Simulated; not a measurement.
**PdC2: one candidate of a structure search**

Where does this trial cell of PdC2 go when cell and atoms are let free?

Method: DFT PBE, scalar-relativistic, plane waves, PAW.

### Step 1. The starting structure

It takes space group Pm-3m (No. 221, cubic). Conventional cell: a = 5.154 Å, b = 5.154 Å, c = 5.154 Å, α = 90.00°, β = 90.00°, γ = 90.00°. Pd (site symmetry 4/mmm) is surrounded by 2 C at 1.57 Å. Around C (site symmetry 4mm) lie 4 C at 1.42 Å and 1 Pd at 1.57 Å.

Coordinates:

```cif
data_structure
_symmetry_space_group_name_H-M 'P 1'
_symmetry_Int_Tables_number 1
_cell_length_a 5.1536
_cell_length_b 5.1536
_cell_length_c 5.1536
_cell_angle_alpha 90.000
_cell_angle_beta 90.000
_cell_angle_gamma 90.000
_cell_volume 136.88
loop_
_atom_site_label
_atom_site_type_symbol
_atom_site_fract_x
_atom_site_fract_y
_atom_site_fract_z
_atom_site_occupancy
Pd1 Pd 0.00000 0.50000 0.50000 1
Pd2 Pd 0.50000 0.00000 0.50000 1
Pd3 Pd 0.50000 0.50000 0.00000 1
C1 C 0.30561 0.50000 0.50000 1
C2 C 0.69439 0.50000 0.50000 1
C3 C 0.50000 0.30561 0.50000 1
C4 C 0.50000 0.69439 0.50000 1
C5 C 0.50000 0.50000 0.30561 1
C6 C 0.50000 0.50000 0.69439 1
```

A structure generator made this guess: random cell by space group and Wyckoff sites (Pm-3m, No. 221). Its size is a rough estimate.

### Step 2. A first look at the guess

The input, input.yaml:

```yaml
crystal:
  lattice:
    - [5.15357455, 0.0, 0.0]
    - [0.0, 5.15357455, 0.0]
    - [0.0, 0.0, 5.15357455]
  atoms:
    - { symbol: Pd, position: [0.0, 0.5, 0.5] }
    - { symbol: Pd, position: [0.5, 0.0, 0.5] }
    - { symbol: Pd, position: [0.5, 0.5, 0.0] }
    - { symbol: C, position: [0.30561186, 0.5, 0.5] }
    - { symbol: C, position: [0.69438814, 0.5, 0.5] }
    - { symbol: C, position: [0.5, 0.30561186, 0.5] }
    - { symbol: C, position: [0.5, 0.69438814, 0.5] }
    - { symbol: C, position: [0.5, 0.5, 0.30561186] }
    - { symbol: C, position: [0.5, 0.5, 0.69438814] }
basis:
  ecutwfc: 420
kpoints:
  mp_grid: { grid: [4, 4, 4] }
hamiltonian:
  xc: pbe
scf:
  occupations: { method: gaussian, width: 0.1 }
  lower_state_search: "off"
output:
  forces: true
  stress: true
  eigenvalues: true
```

Command:

```console
> dft run input.yaml --threads 1 --pin off --max-ram 2560MiB --backend cpu --events-out ev --progress --plain --runs-dir out
```

The log of the run, cut to the lines that bear on the results:

```text
Warning: RAYON_NUM_THREADS=1 ignored (pool sized by the plan → 1); use --threads N
[...]
Pseudopotentials: kind: paw
Pseudopotential: Pd, paw, valence charge 18, recommended cutoff 420 eV (normal), Pd.paw
Pseudopotential: C, paw, valence charge 4, recommended cutoff 420 eV (normal), C.paw
Functional definition: PBE
[...]
Crystal: 9 atoms, lattice volume = 136.875 Å³
Basis set: ecut = 420 eV, 2721 PW (Γ), exchange–correlation on 72×72×72 points (8 copies of the dense FFT grid, shifted against one another)
Bands: 48, of which v1, the nominal top of the filled ones, is band 39 counted from 1 (38 counted from 0)
Symmetry: 48 space group operations
Space group: Pm-3m (ITA 221), of the structure as read, at distance tolerance 5.2e-5 Å
[...]
Entropy (-TS):   -0.027501 eV (-3.056 meV/atom)
Fermi energy:    7.438431 eV
[...]
--- Forces (eV/Å), atoms counted from 1 ---
  atom   1  Pd     0.00000000    -0.00000000     0.00000000
  atom   2  Pd     0.00000000    -0.00000000     0.00000000
  atom   3  Pd     0.00000000    -0.00000000     0.00000000
  atom   4  C      7.98411197     0.00000000     0.00000000
  atom   5  C     -7.98411197    -0.00000000     0.00000000
  atom   6  C     -0.00000000     7.98411197     0.00000000
  atom   7  C      0.00000000    -7.98411197    -0.00000000
  atom   8  C      0.00000000     0.00000000     7.98411197
[...]
--- Stress (GPa, compression-positive) ---
      114.362999      -0.000000       0.000000
        0.000000     114.362999       0.000000
        0.000000       0.000000     114.362999
  P = ⅓ Tr σ = 114.3630 GPa (1143.630 kbar)
--- Band table (eV; the first three rows and the last of 10) ---
[...]
```

It took 4.5 s on 1 thread of Intel Xeon at 2.70GHz, shared host; peak memory 0.4 GiB.

From the probe: pressure 114.4 GPa, largest force 7.98 eV/Å, gap on this mesh none (metal). A guess like this is first relaxed loosely on the coarse mesh.

(Continued in part 2 of 3.)
